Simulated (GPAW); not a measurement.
## WS in GPAW: the effect of target pressure

WS:

```
W S
1.0
     3.00789    0.00000    0.00000
     0.00000    3.00789    0.00000
     0.00000    0.00000    3.00789
W S
1 1
Direct
  0.50000 0.50000 0.50000
  0.00000 0.00000 0.00000
```

The cell was built by a generator and needn't be a form met in nature.

Alike in all runs:

| Quantity | Value |
| --- | --- |
| Program | GPAW 26.7.0 |
| Task | relaxation of cell and atoms |
| Functional | PBEsol |
| Potentials or basis | PAW data sets generated in the run's folder for this functional |
| Cutoff | 600 eV |
| Basis | pw |
| k mesh | 9 × 9 × 9 |
| Occupations | fermi-dirac, width 0.05 eV |
| Spin | no spin polarisation |

Each run relaxes the cell or the atoms first.

| target pressure | target pressure | relaxed volume (Å³/atom) |
| --- | --- | --- |
| 0 GPa | - | 13.18 |
| 2 GPa | 2 GPa | 13.09 |
| 5 GPa | 5 GPa | 12.95 |
| 10 GPa | 10 GPa | 12.74 |
| 20 GPa | 20 GPa | 12.37 |
| 30 GPa | 30 GPa | ? |

What does the run with target pressure 30 GPa give?

Relaxed volume 12.05 Å³/atom.

Worked out: In Murnaghan's law V^(-B') rises as a straight line in P. The other rows fit best with B' = 4.8, V0 = 13.18 Å³/atom and B0 = 269 GPa, which gives 12.06 Å³/atom at 30 GPa, against the run's 12.05.

Caveats: the real-space grid changes only in steps as the cell moves.

Time and hardware: 6 timed runs behind this (PBEsol cell relaxation; inputs of 2 atoms) took 42 to 55 s of wall time each (median 52 s), on one thread of Arm Neoverse V1. The hosts were shared with other jobs, which can slow a run.
